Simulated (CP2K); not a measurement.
**MNDO run of C7H13ClO2 (3-chloropropanoic acid 2-methylpropyl ester)**

Aim: the vertical singlet–triplet gap of C7H13ClO2 (3-chloropropanoic acid 2-methylpropyl ester) at MNDO, from 2 runs. 

The results are computed with CP2K 2026.2.

2 further runs of the same task are left out: 1 that didn't finish, 1 set aside as unsound or not needed.

### Step 1. The structure to begin with

C7H13ClO2: 23 atoms, total charge 0, spin state singlet. As SMILES, `CC(C)COC(=O)CCCl`. The coordinates come from a GFN2-xTB relaxation. This is one conformer, not always the lowest.

Some bond lengths: C1–C2 1.526 Å, C2–C3 1.526 Å, C2–C4 1.532 Å, C4–O5 1.429 Å, O5–C6 1.331 Å, C6–O7 1.201 Å, C6–C8 1.520 Å, C8–C9 1.523 Å, C9–Cl10 1.785 Å, C1–H11 1.087 Å, C1–H12 1.088 Å, C1–H13 1.087 Å, C2–H14 1.095 Å, C3–H15 1.087 Å, C3–H16 1.087 Å, C3–H17 1.088 Å. Some angles: C1–C2–C3 110.9°, C1–C2–C4 110.4°, C3–C2–C4 109.6°, C2–C4–O5 111.9°, C4–O5–C6 117.3°, O5–C6–O7 124.8°, O5–C6–C8 110.5°, O7–C6–C8 124.7°, C6–C8–C9 109.0°, C8–C9–Cl10 110.4°.

### Step 2. Energy and forces at MNDO

mol.inp

```
&FORCE_EVAL
  METHOD Quickstep
  &DFT
    &QS
      METHOD MNDO
      EPS_DEFAULT 1.0E-10
      &SE
        &COULOMB
          CUTOFF [angstrom] 50
          RC_RANGE [angstrom] 0
        &END
        &EXCHANGE
          CUTOFF [angstrom] 50
          RC_RANGE [angstrom] 0
        &END
      &END
    &END
    &POISSON
      PERIODIC NONE
      POISSON_SOLVER ANALYTIC
    &END
    &SCF
      SCF_GUESS ATOMIC
      EPS_SCF 1.0E-07
      MAX_SCF 50
      &OT
        MINIMIZER DIIS
        PRECONDITIONER FULL_ALL
      &END
      &OUTER_SCF
        EPS_SCF 1.0E-07
        MAX_SCF 10
      &END
    &END
    &PRINT
      &MOMENTS
        PERIODIC F
        REFERENCE COM
        MAX_MOMENT 1
      &END
      &MO_CUBES
        NLUMO 5
        NHOMO -1
        WRITE_CUBE F
      &END
      &HIRSHFELD OFF
      &END
    &END
  &END
  &SUBSYS
    # vacuum box
    &CELL
      ABC 11.8 12.5 16.2
      PERIODIC NONE
    &END
    &COORD
      SCALED T
      C    0.45682669   0.38143040   0.39876852
      C    0.49797754   0.49033440   0.36847963
      C    0.48974364   0.49821840   0.27470123
      C    0.42841907   0.58023040   0.40801728
      O    0.43880720   0.58062640   0.49589568
      C    0.52841653   0.63021680   0.52797963
      O    0.59952669   0.67622000   0.48856481
      C    0.52888602   0.61949600   0.62143395
      C    0.57461314   0.50953200   0.64447593
      Cl   0.57482331   0.49309760   0.75392593
      H    0.51085212   0.31813920   0.37492654
      H    0.37050466   0.36690800   0.37800000
      H    0.45815127   0.37799520   0.46582778
      H    0.58647500   0.50142320   0.38698395
      H    0.52198178   0.57473760   0.25312963
      H    0.53909364   0.43487280   0.24607407
      H    0.40207331   0.49021840   0.25482778
      H    0.33814703   0.56920960   0.39589074
      H    0.45637924   0.65782400   0.38422407
      H    0.44256822   0.62825920   0.64447037
      H    0.58278517   0.68186080   0.64733025
      H    0.66185297   0.49956400   0.62375370
      H    0.52147331   0.44615520   0.61925432
    &END
  &END
  &PRINT
    &FORCES ON
    &END
  &END
&END

&GLOBAL
  PROJECT mol
  RUN_TYPE ENERGY_FORCE
  PRINT_LEVEL MEDIUM
&END
```

Started as:

```bash
$ OMP_NUM_THREADS=1 cp2k.psmp -i mol.inp > mol.out 2>&1
```

What it wrote:

```text
CP2K| version string:                                       CP2K version 2026.2
[...]
 GLOBAL| Method name                                                        CP2K
[...]
 GLOBAL| Run type                                                   ENERGY_FORCE
[...]
                             - Atoms:                                         23
[...]
                             - Spherical basis functions:                     53
[...]
 Number of electrons:                                                         60
[...]
     1 OT DIIS     0.15E+00    0.0     0.30147191       -60.6495130538 -6.06E+01
[...]
     9 OT DIIS     0.15E+00    0.0     0.00000009       -76.4123317813 -2.22E-11
  *** SCF run converged in     9 steps ***
  Core-core repulsion energy [eV]:                           7594.48488129041743
  Core Hamiltonian energy [eV]:                             -3296.88792546825061
  Two-electron integral energy [eV]:                       -12753.76449459536343
  Electronic energy [eV]:                                   -9673.77017276593324
  Total energy [eV]:                                        -2079.28529147551490
  Atomic reference energy [eV]:                              2074.80815048713885
  Heat of formation [kcal/mol]:                              -103.24533209271777
[...]
 SE_DIPOLE| Moment [Debye]          1.21373957       0.65694072       1.71722915
 SE_DIPOLE| Derivative [a.u.]       0.00000000       0.00000000       0.00000000
 *** WARNING in qs_scf_post_se.F:140 :: Printing of MO cube files not ***
 *** implemented for Semi-Empirical method.                           ***
 ENERGY| Total FORCE_EVAL ( QS ) energy [hartree]            -76.412331781303294
 FORCES| Atomic forces [hartree/bohr]
 FORCES|   Atom     x               y               z               |f|
 FORCES|      1  4.59302936E-03  1.98917935E-03 -2.51299754E-03   5.60070619E-03
 FORCES|      2 -8.43605367E-03 -5.55932245E-03 -3.53354973E-03   1.07032257E-02
 FORCES|      3  3.09267973E-03 -6.83243674E-04  4.53737870E-03   5.53347046E-03
 FORCES|      4 -2.65439737E-03 -3.91208608E-04  2.75004072E-02   2.76309838E-02
 FORCES|      5 -2.22681128E-02 -4.49256098E-03 -4.28610646E-02   4.85089972E-02
 FORCES|      6 -1.54468763E-02 -9.65868612E-03  6.05387567E-02   6.32205447E-02
 FORCES|      7  4.66089787E-02  3.43202272E-02 -3.79472096E-02   6.92117447E-02
 FORCES|      8  5.80916994E-03 -9.37240380E-03 -1.08273924E-03   1.10797442E-02
 FORCES|      9 -1.19412976E-03  4.69038707E-03  6.62658385E-03   8.20593019E-03
 FORCES|     10  1.11874944E-03 -3.59554635E-03  1.23073689E-02   1.28705433E-02
 FORCES|     11  9.80525280E-03 -1.48345373E-02 -4.60509902E-03   1.83688164E-02
 FORCES|     12 -1.68125191E-02 -7.07626180E-03 -3.61966853E-03   1.85966739E-02
 FORCES|     13  4.78169836E-04 -6.65240547E-03  1.64634475E-02   1.77631149E-02
[...]
```

It took 0.85 s on 1 thread of Arm Neoverse V1, shared host.

### Step 3. The triplet, same level

gas.inp

```
&GLOBAL
    PROJECT_NAME gas
    RUN_TYPE ENERGY_FORCE
    PRINT_LEVEL MEDIUM
&END GLOBAL

&FORCE_EVAL
    METHOD Quickstep
    &DFT
        CHARGE 0
        MULTIPLICITY 3
        LSD T
        &QS
            METHOD MNDO
            EPS_DEFAULT 1.0E-10
            &SE
                &COULOMB
                    CUTOFF [angstrom] 50
                    RC_RANGE [angstrom] 0
                &END COULOMB
                &EXCHANGE
                    CUTOFF [angstrom] 50
                    RC_RANGE [angstrom] 0
                &END EXCHANGE
            &END SE
        &END QS
        &POISSON
            PERIODIC NONE
            POISSON_SOLVER ANALYTIC
        &END POISSON
        &SCF
            SCF_GUESS ATOMIC
            EPS_SCF 1.0E-07
            MAX_SCF 150
            ADDED_MOS 4
            &DIAGONALIZATION
                ALGORITHM STANDARD
            &END DIAGONALIZATION
            &MIXING
                METHOD DIRECT_P_MIXING
                ALPHA 0.4
            &END MIXING
        &END SCF
        &PRINT
            &MOMENTS
                PERIODIC F
                REFERENCE COM
                MAX_MOMENT 1
            &END MOMENTS
            &MO ON
                ENERGIES T
                OCCUPATION_NUMBERS T
                NDIGITS 6
                &EACH
                    QS_SCF 0
                &END EACH
                ADD_LAST NUMERIC
            &END MO
            &HIRSHFELD OFF
            &END HIRSHFELD
        &END PRINT
    &END DFT
    &SUBSYS
        ! vacuum box
        &CELL
            ABC [angstrom] 11.8 12.5 16.2
            PERIODIC NONE
        &END CELL
        &COORD
            SCALED T
            C    0.45682669   0.38143040   0.39876852
            C    0.49797754   0.49033440   0.36847963
            C    0.48974364   0.49821840   0.27470123
            C    0.42841907   0.58023040   0.40801728
            O    0.43880720   0.58062640   0.49589568
            C    0.52841653   0.63021680   0.52797963
            O    0.59952669   0.67622000   0.48856481
            C    0.52888602   0.61949600   0.62143395
            C    0.57461314   0.50953200   0.64447593
            Cl   0.57482331   0.49309760   0.75392593
            H    0.51085212   0.31813920   0.37492654
            H    0.37050466   0.36690800   0.37800000
            H    0.45815127   0.37799520   0.46582778
            H    0.58647500   0.50142320   0.38698395
            H    0.52198178   0.57473760   0.25312963
            H    0.53909364   0.43487280   0.24607407
            H    0.40207331   0.49021840   0.25482778
            H    0.33814703   0.56920960   0.39589074
            H    0.45637924   0.65782400   0.38422407
            H    0.44256822   0.62825920   0.64447037
            H    0.58278517   0.68186080   0.64733025
            H    0.66185297   0.49956400   0.62375370
            H    0.52147331   0.44615520   0.61925432
        &END COORD
    &END SUBSYS
    ! extra output
    &PRINT
        &FORCES ON
        &END FORCES
    &END PRINT
&END FORCE_EVAL
```

Started as:

```bash
$ OMP_NUM_THREADS=1 cp2k.psmp -i gas.inp > gas.out 2>&1
```

What it wrote:

```text
CP2K| version string:                                       CP2K version 2026.2
[...]
 GLOBAL| Method name                                                        CP2K
[...]
 GLOBAL| Run type                                                   ENERGY_FORCE
[...]
                             - Atoms:                                         23
[...]
                             - Spherical basis functions:                     53
[...]
 Number of electrons:                                                         31
[...]
     1 P_Mix/Diag. 0.40E+00    0.0     0.42530877       -59.5529623498 -5.96E+01
[...]
    60 DIIS/Diag.  0.14E-07    0.0     0.00000004       -76.2467504420 -8.53E-14
  *** SCF run converged in    60 steps ***
  Core-core repulsion energy [eV]:                           7594.48488129041743
  Core Hamiltonian energy [eV]:                             -3278.58774625905426
  Two-electron integral energy [eV]:                       -12781.35345824586511
  Electronic energy [eV]:                                   -9669.26447538198590
  Total energy [eV]:                                        -2074.77959409156938
  Atomic reference energy [eV]:                              2074.80815048713885
  Heat of formation [kcal/mol]:                                 0.65852617810989
[...]
 SE_DIPOLE| Moment [Debye]          1.00070162       1.41776435      -1.26990432
 SE_DIPOLE| Derivative [a.u.]       0.00000000       0.00000000       0.00000000
 ENERGY| Total FORCE_EVAL ( QS ) energy [hartree]            -76.246750441972551
 FORCES| Atomic forces [hartree/bohr]
 FORCES|   Atom     x               y               z               |f|
 FORCES|      1  4.72935119E-03  2.29749544E-03 -2.28679256E-03   5.73364353E-03
 FORCES|      2 -8.54418463E-03 -5.52377032E-03 -3.85065400E-03   1.08785415E-02
 FORCES|      3  3.16512437E-03 -7.24733753E-04  4.81988336E-03   5.81158558E-03
 FORCES|      4 -2.14430194E-03 -5.27515085E-04  2.96444580E-02   2.97265906E-02
 FORCES|      5 -2.40314669E-02 -5.02120075E-03 -4.64651464E-02   5.25521996E-02
 FORCES|      6 -1.59368218E-02 -8.83716148E-03  6.59491355E-02   6.84205100E-02
 FORCES|      7  4.80950995E-02  3.50689714E-02 -4.10328839E-02   7.22957047E-02
 FORCES|      8  8.47323903E-03 -1.70812308E-02 -1.22589776E-03   1.91067279E-02
 FORCES|      9 -7.33499959E-03  2.99664519E-02 -5.47036287E-02   6.28034828E-02
 FORCES|     10  2.77890673E-03 -1.49306909E-02  6.80678588E-02   6.97415318E-02
 FORCES|     11  9.81130581E-03 -1.49199538E-02 -4.66836869E-03   1.84569881E-02
 FORCES|     12 -1.68861520E-02 -7.12709560E-03 -3.69285616E-03   1.86969197E-02
 FORCES|     13  4.68768332E-04 -6.66360379E-03  1.63867487E-02   1.76960135E-02
[...]
```

Wall time 0.54 s (1 thread of Arm Neoverse V1, shared host).

### Step 4. Results

Level: MNDO.

| quantity | value |
| --- | --- |
| singlet: total energy | -76.41233 Eh |
| singlet: dipole moment | 2.20 D |
| singlet: heat of formation at this unrelaxed shape | -103.2 kcal/mol |
| singlet: largest force on an atom | 3.559 eV/Å |
| triplet: total energy | -76.24675 Eh |
| triplet: dipole moment | 2.15 D |
| triplet: HOMO energy (highest over α and β) | -7.99 eV |
| triplet: LUMO energy (lowest over α and β) | -3.98 eV |
| triplet: heat of formation at this unrelaxed shape | 0.7 kcal/mol |
| triplet: largest force on an atom | 3.718 eV/Å |
| vertical energy of the triplet above the singlet | 4.506 eV |

**Reading.** At this shape the triplet lies 4.51 eV (104 kcal/mol) above the singlet. The largest force (singlet) is 3.56 eV/Å: the shape isn't a stationary point for this species at this level.
